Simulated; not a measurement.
**Monolayer Zr2NO2 (M2XT2-fcc type, a generated structure): relaxation and tunnelling images**

Aim: relax monolayer Zr2NO2 (M2XT2-fcc type, a generated structure), then simulate its STM images at several biases.

Computed with an electronic-structure code (DFT PBE+D3(BJ), scalar-relativistic, plane waves, PAW, unless a step's input says otherwise).

### 1 Starting point

Symmetry: P-3m1, No. 164, trigonal system. The conventional cell has a = 3.245 Å, b = 3.245 Å, c = 23.181 Å, α = 90.00°, β = 90.00°, γ = 120.00°. Around Zr (site symmetry 3m) lie 3 O at 2.27 Å and 3 N at 2.28 Å. Around N (site symmetry -3m) lie 6 Zr at 2.28 Å. O (site symmetry 3m) is surrounded by 3 Zr at 2.27 Å.

As a file:

```
Zr N O
1.0
     3.24470    0.00000    0.00000
    -1.62235    2.80999    0.00000
     0.00000    0.00000   23.18078
Zr N O
2 1 2
Direct
  0.33333 0.66667 0.55644
  0.66667 0.33333 0.44356
  0.00000 0.00000 0.50000
  0.66667 0.33333 0.61175
  0.33333 0.66667 0.38825
```

Free-standing sheet.

### 2 Relaxing the sheet and its cell in the plane

Input file input.yaml:

```yaml
crystal:
  lattice:
    - [3.2447, 0.0, 0.0]
    - [-1.62235, 2.80999263, 0.0]
    - [0.0, 0.0, 23.1807788498]
  atoms:
    - { symbol: Zr, position: [0.33333333, 0.66666667, 0.5564425695] }
    - { symbol: Zr, position: [0.66666667, 0.33333333, 0.4435574305] }
    - { symbol: "N", position: [0.0, 0.0, 0.5] }
    - { symbol: O, position: [0.66666667, 0.33333333, 0.611747299] }
    - { symbol: O, position: [0.33333333, 0.66666667, 0.388252701] }
basis:
  ecutwfc: 420.0
  fft_grid_basis: typed
kpoints:
  mp_grid: { grid: [12, 12, 1] }
hamiltonian:
  xc: pbe
  dispersion: d3bj
  pseudopotentials: { kind: paw }
scf:
  occupations: { method: gaussian, width: 0.05 }
output:
  forces: true
  eigenvalues: true
  stress: true
efield:
  axis: 3
  dipole_correction: true
  ramp_width: 0.04
relax:
  adjacent_minimum: "off"
  f_tol: 0.02
  max_steps: 60
  cell: { fix: [c, alpha, beta], stress_tol: 0.05 }
```

Command:

```bash
dft run input.yaml --threads 1 --pin off --max-ram 2211MiB --backend cpu --events-out ev --progress --plain --runs-dir out
```

Output:

```text
Warning: RAYON_NUM_THREADS=1 ignored (pool sized by the plan → 1); use --threads N
Engine: dft, aarch64-unknown-linux-gnu
Pseudopotentials: kind: paw
Pseudopotential: Zr, paw, valence charge 12, recommended cutoff 420 eV (normal), Zr.paw
Pseudopotential: N, paw, valence charge 5, recommended cutoff 420 eV (normal), N.paw
Pseudopotential: O, paw, valence charge 6, recommended cutoff 420 eV (normal), O.paw
Functional definition: PBE
  parameter kappa = 0.804
  parameter beta = 0.06672455060314922
  exchange = pbe_x(kappa = kappa, mu = beta*pi^2/3)
  correlation = pbe_c(beta = beta)
Crystal: 5 atoms, lattice volume = 211.353 Å³
Basis set: ecut = 420 eV, 4229 PW (Γ), exchange–correlation on 48×48×320 points (8 copies of the dense FFT grid, shifted against one another)
Bands: 26, of which v1, the nominal top of the filled ones, is band 21 counted from 1 (20 counted from 0)
Symmetry: 6 space group operations
k-points: 19 of 144 (time reversal used)
Non-local potential: Zr, projectors of the file, l = 0: 3, l = 1: 2, l = 2: 2, l = 3: 2
Non-local potential: N, projectors of the file, l = 0: 2, l = 1: 2, l = 2: 1
Non-local potential: O, projectors of the file, l = 0: 2, l = 1: 2, l = 2: 1
PAW form: soft (Blöchl's): semilocal exchange-correlation on the pseudo side does not see the compensation charge
PAW one-centre angular grid: Zr, 590 points (default); XC on 64 Gauss nodes
PAW one-centre angular grid: N, 110 points (default); XC on 64 Gauss nodes
PAW one-centre angular grid: O, 110 points (default); XC on 64 Gauss nodes
Initial density: superposition of atomic densities (neutral atoms: chi_scale 0, normalization atom), corrected by the library's trained network
Initial wavefunctions: pseudopotential atomic-orbital guess
Functional: x = pbe(κ = 0.804, μ = 0.2195149727645171), c = pbe(β = 0.06672455060314922)
SCF iter   1: F=—  HF=-9894.130767 eV  |F-HF|=—  |Δ(HF+E_count)|=         —  Δρ=3.04e-3  dr2=3.66e-2  ethr=1.77e-3  p=0.000 e·Å  D=4.36e-14 V/Å  ΔV_dip=-0.00 eV  dr2_dipole=1.28e-10  V_vac-E_F(+/−)=7.10/7.10 eV  ⟨swp⟩=8.7  Hψ=2698  notcnv=0
efield: sawtooth ramp at fractional position 0.9800 (placed from the atoms, in the widest stretch of the axis that holds none; the zero of the levels goes with the place), width 0.0400; the density the first Hamiltonian is built on has a dipole p = 0.000 e·Å; the dipole correction subtracts the counter field D = 4.36e-14 V/Å, which shifts the + side's vacuum level by -0.00 eV against the − side's; the planar-averaged density in the ramp window peaks in size at 5.6e-6 e/Å³
preconditioner: auto → LDOS  [insulator: Δε(μ)=0.116 eV  Ē_g=9.375 eV  σ=0.050 eV  W_gap=0.75  n_scr=14 (ndim 8)  ℏωp=12.8 eV  f_vac=0.666  D(μ)=1.58/eV (n_scr^D=8)  ε∞_Penn≈2.9  β→1.0]
SCF iter   2: F=—  HF=-9894.128680 eV  |F-HF|=—  |Δ(HF+E_count)|=   2.09e-3  Δρ=1.90e-3  dr2=6.76e-3  ethr=8.92e-5  p=0.000 e·Å  D=1.10e-6 V/Å  ΔV_dip=-0.00 eV  dr2_dipole=5.49e-10  V_vac-E_F(+/−)=7.13/7.13 eV  ⟨swp⟩=2.3  Hψ=935  notcnv=0  defer=19
SCF iter   3: F=—  HF=-9894.128814 eV  |F-HF|=—  |Δ(HF+E_count)|=   1.33e-4  Δρ=3.78e-4  dr2=3.73e-4  ethr=1.65e-5  p=-0.000 e·Å  D=-2.83e-6 V/Å  ΔV_dip=0.00 eV  dr2_dipole=3.84e-11  V_vac-E_F(+/−)=7.13/7.13 eV  ⟨swp⟩=2.0  Hψ=686  notcnv=0  defer=19
SCF iter   4: F=—  HF=-9894.128867 eV  |F-HF|=—  |Δ(HF+E_count)|=   5.35e-5  Δρ=7.34e-5  dr2=9.09e-6  ethr=9.10e-7  p=-0.000 e·Å  D=-1.26e-6 V/Å  ΔV_dip=0.00 eV  dr2_dipole=1.76e-11  V_vac-E_F(+/−)=7.13/7.13 eV  ⟨swp⟩=3.2  Hψ=886  notcnv=0  defer=19
SCF iter   5: F=—  HF=-9894.128753 eV  |F-HF|=—  |Δ(HF+E_count)|=   1.15e-4  Δρ=1.83e-5  dr2=5.10e-7  ethr=2.22e-8  p=-0.000 e·Å  D=-2.20e-7 V/Å  ΔV_dip=0.00 eV  dr2_dipole=2.41e-13  V_vac-E_F(+/−)=7.13/7.13 eV  ⟨swp⟩=2.4  Hψ=869  notcnv=0  defer=19
SCF iter   6: F=-9894.128754 eV  HF=-9894.128754 eV  |F-HF|=1.91e-7  |Δ(HF+E_count)|=   1.20e-6  Δρ=3.66e-6  dr2=1.58e-8  ethr=2.44e-10  p=0.000 e·Å  D=1.34e-7 V/Å  ΔV_dip=-0.00 eV  dr2_dipole=1.94e-13  V_vac-E_F(+/−)=7.13/7.13 eV  ⟨swp⟩=12.1  Hψ=2752  notcnv=0
SCF 1 converged in 6 iterations: F = -9894.128754 eV  dr2 = 1.58e-8
relax step   1: F+E_penalty+E_count = -9894.12875393 eV  Δ(F+E_penalty+E_count) = +0.000e0 eV  max|allowed force component| = 4.272e0 eV/Å  Δτ_max = 0.0000 Å  P = -4.234 GPa  Ω = 211.353 Å³  fix = [c, alpha, beta]  reactions: c -6.211 GPa  (6 SCF iters, dr2 threshold 1.00e-7 eV, accepted)
Crystal: 5 atoms, lattice volume = 209.894 Å³
Basis set: ecut = 420 eV, 4169 PW (Γ), exchange–correlation on 48×48×320 points (8 copies of the dense FFT grid, shifted against one another)
Initial density: handed on by an earlier stage of this run
Initial wavefunctions: those handed on with the density
iter 1 solved again at ethr=2.55e-3 eV; its pass at ethr=3.10e-3 eV (dr2=1.05e0 eV) is discarded
SCF iter   1: F=—  HF=-9895.579085 eV  |F-HF|=—  |Δ(HF+E_count)|=         —  Δρ=1.97e-2  dr2=1.06e0  ethr=2.55e-3  p=0.000 e·Å  D=1.34e-7 V/Å  ΔV_dip=-0.00 eV  dr2_dipole=2.36e-12  V_vac-E_F(+/−)=6.32/6.32 eV  ⟨swp⟩=1.0  Hψ=3610  notcnv=0
efield: sawtooth ramp at fractional position 0.9800 (handed on by an earlier solve), width 0.0400; the density the first Hamiltonian is built on has a dipole p = 0.000 e·Å; the dipole correction subtracts the counter field D = 1.34e-7 V/Å, which shifts the + side's vacuum level by -0.00 eV against the − side's; the planar-averaged density in the ramp window peaks in size at 2.7e-6 e/Å³
preconditioner: auto → LDOS  [insulator: Δε(μ)=0.060 eV  Ē_g=10.097 eV  σ=0.050 eV  W_gap=0.53  n_scr=14 (ndim 8)  ℏωp=12.8 eV  f_vac=0.669  D(μ)=3.26/eV (n_scr^D=12)  ε∞_Penn≈2.6  β→1.0]
SCF iter   2: F=—  HF=-9895.239093 eV  |F-HF|=—  |Δ(HF+E_count)|=   3.40e-1  Δρ=1.40e-2  dr2=2.75e-1  ethr=2.55e-3  p=-0.000 e·Å  D=-1.21e-7 V/Å  ΔV_dip=0.00 eV  dr2_dipole=2.89e-14  V_vac-E_F(+/−)=3.94/3.94 eV  ⟨swp⟩=4.3  Hψ=1252  notcnv=0
SCF iter   3: F=—  HF=-9895.191881 eV  |F-HF|=—  |Δ(HF+E_count)|=   4.72e-2  Δρ=1.49e-3  dr2=1.56e-2  ethr=6.70e-4  p=0.000 e·Å  D=3.12e-7 V/Å  ΔV_dip=-0.00 eV  dr2_dipole=5.07e-12  V_vac-E_F(+/−)=4.49/4.49 eV  ⟨swp⟩=2.5  Hψ=872  notcnv=0  defer=3
SCF iter   4: F=—  HF=-9895.190876 eV  |F-HF|=—  |Δ(HF+E_count)|=   1.00e-3  Δρ=8.99e-4  dr2=1.99e-3  ethr=3.81e-5  p=0.000 e·Å  D=4.80e-8 V/Å  ΔV_dip=-0.00 eV  dr2_dipole=6.00e-13  V_vac-E_F(+/−)=4.32/4.32 eV  ⟨swp⟩=2.8  Hψ=1090  notcnv=0  defer=8
SCF iter   5: F=—  HF=-9895.190856 eV  |F-HF|=—  |Δ(HF+E_count)|=   1.96e-5  Δρ=1.82e-4  dr2=7.09e-5  ethr=4.86e-6  p=0.000 e·Å  D=4.78e-9 V/Å  ΔV_dip=-0.00 eV  dr2_dipole=3.11e-13  V_vac-E_F(+/−)=4.28/4.28 eV  ⟨swp⟩=2.4  Hψ=849  notcnv=0  defer=8
SCF iter   6: F=—  HF=-9895.190837 eV  |F-HF|=—  |Δ(HF+E_count)|=   1.92e-5  Δρ=4.70e-5  dr2=5.71e-6  ethr=1.73e-7  p=-0.000 e·Å  D=-4.79e-8 V/Å  ΔV_dip=0.00 eV  dr2_dipole=2.57e-14  V_vac-E_F(+/−)=4.28/4.28 eV  ⟨swp⟩=2.8  Hψ=996  notcnv=0  defer=8
SCF iter   7: F=-9895.190840 eV  HF=-9895.190840 eV  |F-HF|=6.87e-7  |Δ(HF+E_count)|=   2.50e-6  Δρ=1.27e-5  dr2=1.98e-7  ethr=1.22e-9  p=-0.000 e·Å  D=-8.86e-8 V/Å  ΔV_dip=0.00 eV  dr2_dipole=2.70e-13  V_vac-E_F(+/−)=4.28/4.28 eV  ⟨swp⟩=8.5  Hψ=2825  notcnv=0
SCF 2 converged in 7 iterations: F = -9895.190840 eV  dr2 = 1.98e-7
relax step   2: F+E_penalty+E_count = -9895.19084044 eV  Δ(F+E_penalty+E_count) = -1.062e0 eV  max|allowed force component| = 1.853e0 eV/Å  Δτ_max = 0.1945 Å  P = -0.789 GPa  Ω = 209.894 Å³  energy of the carried Pulay correction = +1.417e-3 eV  fix = [c, alpha, beta]  reactions: c -3.016 GPa  (7 SCF iters, dr2 threshold 5.00e-7 eV, accepted)
Crystal: 5 atoms, lattice volume = 220.173 Å³
Basis set: ecut = 420 eV, 4397 PW (Γ), exchange–correlation on 48×48×320 points (8 copies of the dense FFT grid, shifted against one another)
iter 1 solved again at ethr=9.29e-4 eV; its pass at ethr=3.10e-3 eV (dr2=3.81e-1 eV) is discarded
SCF iter   1: F=—  HF=-9895.255204 eV  |F-HF|=—  |Δ(HF+E_count)|=         —  Δρ=1.24e-2  dr2=3.83e-1  ethr=9.29e-4  p=-0.000 e·Å  D=-8.86e-8 V/Å  ΔV_dip=0.00 eV  dr2_dipole=4.66e-14  V_vac-E_F(+/−)=4.54/4.54 eV  ⟨swp⟩=1.1  Hψ=3717  notcnv=0
efield: sawtooth ramp at fractional position 0.9800 (handed on by an earlier solve), width 0.0400; the density the first Hamiltonian is built on has a dipole p = -0.000 e·Å; the dipole correction subtracts the counter field D = -8.86e-8 V/Å, which shifts the + side's vacuum level by +0.00 eV against the − side's; the planar-averaged density in the ramp window peaks in size at 8.8e-7 e/Å³
preconditioner: auto → LDOS  [metal: Δε(μ)=0.041 eV  Ē_g=9.980 eV  σ=0.050 eV  W_gap=0.42  n_scr=14 (ndim 8)  ℏωp=12.5 eV  f_vac=0.699  D(μ)=2.56/eV (n_scr^D=10)  β→1.0]
SCF iter   2: F=—  HF=-9895.197570 eV  |F-HF|=—  |Δ(HF+E_count)|=   5.76e-2  Δρ=6.40e-3  dr2=8.12e-2  ethr=9.29e-4  p=-0.000 e·Å  D=-1.50e-9 V/Å  ΔV_dip=0.00 eV  dr2_dipole=2.73e-14  V_vac-E_F(+/−)=4.32/4.32 eV  ⟨swp⟩=3.1  Hψ=883  notcnv=0
SCF iter   3: F=—  HF=-9895.175712 eV  |F-HF|=—  |Δ(HF+E_count)|=   2.19e-2  Δρ=1.45e-3  dr2=4.59e-3  ethr=1.98e-4  p=-0.000 e·Å  D=-4.79e-8 V/Å  ΔV_dip=0.00 eV  dr2_dipole=4.40e-15  V_vac-E_F(+/−)=4.49/4.49 eV  ⟨swp⟩=2.3  Hψ=904  notcnv=0  defer=19
SCF iter   4: F=—  HF=-9895.175086 eV  |F-HF|=—  |Δ(HF+E_count)|=   6.26e-4  Δρ=4.76e-4  dr2=4.71e-4  ethr=1.12e-5  p=-0.000 e·Å  D=-2.58e-8 V/Å  ΔV_dip=0.00 eV  dr2_dipole=4.92e-15  V_vac-E_F(+/−)=4.52/4.52 eV  ⟨swp⟩=2.8  Hψ=836  notcnv=0  defer=19
SCF iter   5: F=—  HF=-9895.174929 eV  |F-HF|=—  |Δ(HF+E_count)|=   1.57e-4  Δρ=9.88e-5  dr2=1.62e-5  ethr=1.15e-6  p=-0.000 e·Å  D=-2.58e-8 V/Å  ΔV_dip=0.00 eV  dr2_dipole=1.39e-14  V_vac-E_F(+/−)=4.53/4.53 eV  ⟨swp⟩=2.1  Hψ=676  notcnv=0  defer=19
SCF iter   6: F=—  HF=-9895.174941 eV  |F-HF|=—  |Δ(HF+E_count)|=   1.18e-5  Δρ=3.94e-5  dr2=2.69e-6  ethr=3.95e-8  p=-0.000 e·Å  D=-3.91e-8 V/Å  ΔV_dip=0.00 eV  dr2_dipole=1.95e-14  V_vac-E_F(+/−)=4.53/4.53 eV  ⟨swp⟩=2.9  Hψ=941  notcnv=0  defer=19
SCF iter   7: F=-9895.174942 eV  HF=-9895.174942 eV  |F-HF|=3.44e-7  |Δ(HF+E_count)|=   1.10e-6  Δρ=7.33e-6  dr2=1.17e-7  ethr=1.22e-9  p=-0.000 e·Å  D=-3.03e-8 V/Å  ΔV_dip=0.00 eV  dr2_dipole=1.17e-13  V_vac-E_F(+/−)=4.53/4.53 eV  ⟨swp⟩=12.2  Hψ=2585  notcnv=0
SCF 3 converged in 7 iterations: F = -9895.174942 eV  dr2 = 1.17e-7
relax step   3: F+E_penalty+E_count = -9895.17494227 eV  Δ(F+E_penalty+E_count) = +1.590e-2 eV  max|allowed force component| = 9.440e-1 eV/Å  Δτ_max = 0.1950 Å  P = -0.219 GPa  Ω = 220.173 Å³  energy of the carried Pulay correction = -8.362e-3 eV  fix = [c, alpha, beta]  (7 SCF iters, dr2 threshold 5.00e-7 eV, rejected (line search))
[... 20 lines left out ...]
relax step   4: F+E_penalty+E_count = -9895.34106216 eV  Δ(F+E_penalty+E_count) = -1.502e-1 eV  max|allowed force component| = 4.829e-2 eV/Å  Δτ_max = 0.0920 Å  P = +0.381 GPa  Ω = 210.295 Å³  energy of the carried Pulay correction = +1.026e-3 eV  fix = [c, alpha, beta]  reactions: c +0.255 GPa  (12 SCF iters, accepted)
[... 11 lines left out ...]
relax step   5: F+E_penalty+E_count = -9895.34176356 eV  Δ(F+E_penalty+E_count) = -7.014e-4 eV  max|allowed force component| = 1.002e-2 eV/Å  Δτ_max = 0.0039 Å  P = -0.003 GPa  Ω = 211.168 Å³  energy of the carried Pulay correction = +1.784e-4 eV  fix = [c, alpha, beta]  reactions: c -0.056 GPa  (5 SCF iters, dr2 threshold 4.93e-7 eV, accepted)
Initial wavefunctions: pseudopotential atomic-orbital guess (no wavefunctions were taken with the density)
iter 1 solved again at ethr=5.26e-8 eV; its pass at ethr=3.10e-3 eV (dr2=2.16e-5 eV) is discarded
SCF iter   1: F=—  HF=-9895.341685 eV  |F-HF|=—  |Δ(HF+E_count)|=         —  Δρ=6.50e-6  dr2=9.31e-8  ethr=5.26e-8  p=-0.000 e·Å  D=-1.13e-8 V/Å  ΔV_dip=0.00 eV  dr2_dipole=3.82e-15  V_vac-E_F(+/−)=4.71/4.71 eV  ⟨swp⟩=4.6  Hψ=4350  notcnv=0
efield: sawtooth ramp at fractional position 0.9800 (handed on by an earlier solve), width 0.0400; the density the first Hamiltonian is built on has a dipole p = -0.000 e·Å; the dipole correction subtracts the counter field D = -1.13e-8 V/Å, which shifts the + side's vacuum level by +0.00 eV against the − side's; the planar-averaged density in the ramp window peaks in size at 6.3e-7 e/Å³
preconditioner: auto → LDOS  [metal: Δε(μ)=0.036 eV  Ē_g=10.128 eV  σ=0.050 eV  W_gap=0.39  n_scr=14 (ndim 8)  ℏωp=12.8 eV  f_vac=0.682  D(μ)=3.82/eV (n_scr^D=12)  β→1.0]
SCF iter   2: F=—  HF=-9895.341543 eV  |F-HF|=—  |Δ(HF+E_count)|=   1.41e-4  Δρ=3.06e-6  dr2=1.92e-8  ethr=2.27e-10  p=0.000 e·Å  D=5.12e-8 V/Å  ΔV_dip=-0.00 eV  dr2_dipole=5.05e-16  V_vac-E_F(+/−)=4.71/4.71 eV  ⟨swp⟩=3.2  Hψ=1088  notcnv=0
SCF iter   3: F=—  HF=-9895.341544 eV  |F-HF|=—  |Δ(HF+E_count)|=   6.02e-8  Δρ=1.84e-6  dr2=8.42e-9  ethr=4.69e-11  p=-0.000 e·Å  D=-2.58e-8 V/Å  ΔV_dip=0.00 eV  dr2_dipole=1.09e-15  V_vac-E_F(+/−)=4.71/4.71 eV  ⟨swp⟩=2.2  Hψ=747  notcnv=0
SCF iter   4: F=—  HF=-9895.341544 eV  |F-HF|=—  |Δ(HF+E_count)|=   5.30e-8  Δρ=3.08e-7  dr2=1.81e-10  ethr=2.05e-11  p=-0.000 e·Å  D=-2.69e-8 V/Å  ΔV_dip=0.00 eV  dr2_dipole=1.06e-13  V_vac-E_F(+/−)=4.71/4.71 eV  ⟨swp⟩=2.0  Hψ=691  notcnv=0
SCF iter   5: F=-9895.341544 eV  HF=-9895.341544 eV  |F-HF|=1.51e-10  |Δ(HF+E_count)|=   2.85e-9  Δρ=9.96e-8  dr2=1.96e-11  ethr=1.00e-12  p=-0.000 e·Å  D=-1.56e-8 V/Å  ΔV_dip=0.00 eV  dr2_dipole=4.05e-14  V_vac-E_F(+/−)=4.71/4.71 eV  ⟨swp⟩=8.8  Hψ=2456  notcnv=0
SCF 6 converged in 5 iterations: F = -9895.341544 eV  dr2 = 1.96e-11
relax step   6: F+E_penalty+E_count = -9895.34154360 eV  Δ(F+E_penalty+E_count) = +2.200e-4 eV  max|allowed force component| = 1.002e-2 eV/Å  Δτ_max = 0.0000 Å  P = -0.001 GPa  Ω = 211.168 Å³  fix = [c, alpha, beta]  reactions: c -0.049 GPa  stress off target by 2.27e-2 GPa on what of the cell is left free  SCF on the basis re-selected at this cell (its energy is not comparable with the rows above)  (5 SCF iters)
basis re-selected at this cell: Δ(F+E_penalty+E_count) = +2.200e-4 eV, ΔP = +0.002 GPa vs the last step (what re-selecting the basis moved, of the pressure what is left beyond the Pulay correction that the steps carried, after the strain that the cell walked since its last selection, with what the two solves' SCF thresholds leave and, on support functions, any second-order correction that the steps lacked; it is no measure of the basis error at this ecutwfc). This SCF's stress stands 2.27e-2 GPa from its target on what of the cell is left free (relax.cell.stress_tol is 5.00e-2 GPa) and its largest allowed force component is 1.00e-2 eV/Å (relax.f_tol is 2.00e-2 eV/Å): within both
SCF converged after 5 iterations
Free energy (F): -9895.341544 eV
Harris-Foulkes:  -9895.341544 eV  (|F-HF|=1.51e-10)
Internal energy: -9895.336774 eV  (E = F + TS)
E sigma→0 (E₀):  -9895.339159 eV
Entropy (-TS):   -0.004770 eV (-0.954 meV/atom)
Fermi energy:    0.867104 eV
Dipole field:    D = 0.000000 V/Å  (p = 0.000000 e·Å, saw-weighted, corrected)
Work function:   Φ+ = 4.7119 eV   Φ− = 4.7119 eV
Levels:          The Fermi level and band energies are counted from a zero that moves with the ramp; work functions are not
--- Per-component energies (eV) ---
  E_band       = -700.816586
  E_kinetic    = 1153.014081
  E_local      = -37885.640736  (includes V_loc(G=0)·N_el)
  E_nonlocal   = 295.036573
  E_hartree    = 18318.355403
  E_xc         = -535.094529
  E_vxc        = -651.920900  (∫ρ·V_xc dr)
  E_paw        = -6349.065700  (= ΣΔE_a)
  E_vpaw       = -248.021808  (= ΣTr[D̂ρ^β])
  E_aug_tail   = 0.005072  (compensation charges beyond the density's cutoff)
  E_efield     = 0.000000  (sawtooth field / dipole correction)
  E_vefield    = 0.000000  (∫n·V_field dr)
  E_ewald      = 15109.142978
  E_disp       = -1.089916  (pairwise vdW)
  E_smearing   = -0.004770  (= −TS)
  E_closure    = -0.000000  (closes the sum)
  Σ components = -9895.341544   (vs F -9895.341544, Δ=0.00e0)
--- Forces (eV/Å), atoms counted from 1 ---
  atom   1  Zr     0.00000000    -0.00000000    -0.01001713
  atom   2  Zr     0.00000000     0.00000000     0.01001720
  atom   3  N      0.00000000     0.00000000    -0.00000004
  atom   4  O      0.00000000    -0.00000000    -0.00678915
  atom   5  O      0.00000000     0.00000000     0.00678898
  max |Σ_I F_I| component: 1.38e-7 eV/Å
--- Stress (GPa, compression-positive) ---
        0.022662       0.000000       0.000000
        0.000000       0.022662      -0.000000
        0.000000      -0.000000      -0.049409
  P = ⅓ Tr σ = -0.0014 GPa (-0.014 kbar)
--- Band table (eV; the first three rows and the last of 19) ---
  k-point 0: bands = ["-49.1735", "-49.1144", "-27.6623", "-27.1645", "-26.8958", "-26.8958", "-26.8570", "-26.8570", "-18.4015", "-18.2132", "-14.2748", "-6.0545", "-5.4362", "-5.4362", "-4.6884", "-4.6884", "-4.5370", "-2.6892", "-2.2291", "-2.2291", "1.3118", "1.3118", "1.6307", "2.9172", "2.9172", "3.9467"]
  k-point 1: bands = ["-49.1660", "-49.1087", "-27.6381", "-27.1829", "-26.9481", "-26.9291", "-26.9130", "-26.8658", "-18.3381", "-18.1818", "-14.3041", "-6.0080", "-5.4007", "-5.3610", "-4.7886", "-4.6399", "-4.4160", "-2.6435", "-2.5190", "-2.3813", "1.2339", "1.5318", "1.6483", "2.9570", "3.0653", "3.8736"]
  k-point 2: bands = ["-49.1452", "-49.0931", "-27.5704", "-27.2906", "-27.1423", "-27.0041", "-26.9572", "-26.8924", "-18.1913", "-18.1080", "-14.3538", "-5.9216", "-5.2740", "-5.1676", "-4.8822", "-4.5191", "-4.1621", "-3.4093", "-2.6910", "-2.3933", "0.8564", "1.9713", "2.0156", "3.1603", "3.2740", "3.7003"]
  k-point 18: bands = ["-49.0312", "-49.0312", "-27.7173", "-27.7173", "-27.5638", "-27.3584", "-27.0878", "-27.0878", "-17.8478", "-17.8478", "-14.1987", "-5.2345", "-5.2345", "-4.9243", "-4.8754", "-4.1620", "-3.7608", "-3.7608", "-3.2834", "-3.2834", "1.7339", "2.3442", "2.3442", "3.3883", "3.9041", "3.9041"]
--- Relaxed structure (5 steps of the walk, 4 accepted, 1 SCFs on fresh bases) ---
  F+E_penalty+E_count = -9895.34154360 eV   max|allowed force component| = 1.002e-2 eV/Å   (the final SCF, on the basis selected at the relaxed cell)
  cell:  # Å, volume = 211.1684 Å³
    - [3.24328502823952, -1.6785428514497875e-33, -2.1901905831398926e-82]
    - [-1.62164251411976, 2.808767226169155, -1.2501286124530586e-82]
    - [-1.5647154906627838e-81, -1.9346711487660953e-81, 23.1807788498]
  atoms:
    - { symbol: Zr, position: [0.33333333333333326, 0.6666666666666665, 0.5583191341356843] }
    - { symbol: Zr, position: [0.6666666666666666, 0.33333333333333326, 0.4416808662515181] }
    - { symbol: N, position: [-8.214223818508714e-26, 3.7420254441788884e-31, 0.4999999996893115] }
    - { symbol: O, position: [0.6666666666666666, 0.33333333333333326, 0.600530061925459] }
    - { symbol: O, position: [0.33333333333333326, 0.6666666666666665, 0.399469937998027] }
```

It took 81 s on 1 thread of Arm Neoverse V1, shared host; peak memory 0.44 GiB.

Step by step:

| step | energy from step 1 (eV/cell) | largest force component (eV/Å) |
| --- | --- | --- |
| 1 | 0.0000 | 4.2725 |
| 2 | -1.0621 | 1.8530 |
| 3 | -1.0462 | 0.9440 |
| 4 | -1.2123 | 0.0483 |
| 5 | -1.2130 | 0.0100 |
| 6 | -1.2128 | 0.0100 |

Step 1 is the start. Step 6 repeats the geometry before it on a plane-wave basis chosen anew for that cell, so its energy need not be comparable with the rows above. Step 3 was tried and not accepted.

|  | before | after | change |
| --- | --- | --- | --- |
| a (Å) | 3.245 | 3.243 | -0.0 % |
| b (Å) | 3.245 | 3.243 | -0.0 % |
| γ (°) | 120.00 | 120.00 | +0.0 % |
| thickness between outer atoms (Å) | 5.181 | 4.661 | -10.0 % |

A dipole layer in the vacuum cancels the field that periodic copies would set up if the slab's two faces differ.

Read from this run: work function 4.71 eV.

### 3 The cell for the images

Clean surface before relaxation. Its planes from the bottom up:

```csv
plane,atoms per cell,height over the lowest (Å)
1,O,0.00
2,Zr,0.98
3,N,2.33
4,Zr,3.68
5,O,4.66
```

(Part 1 of 3 ends here.)
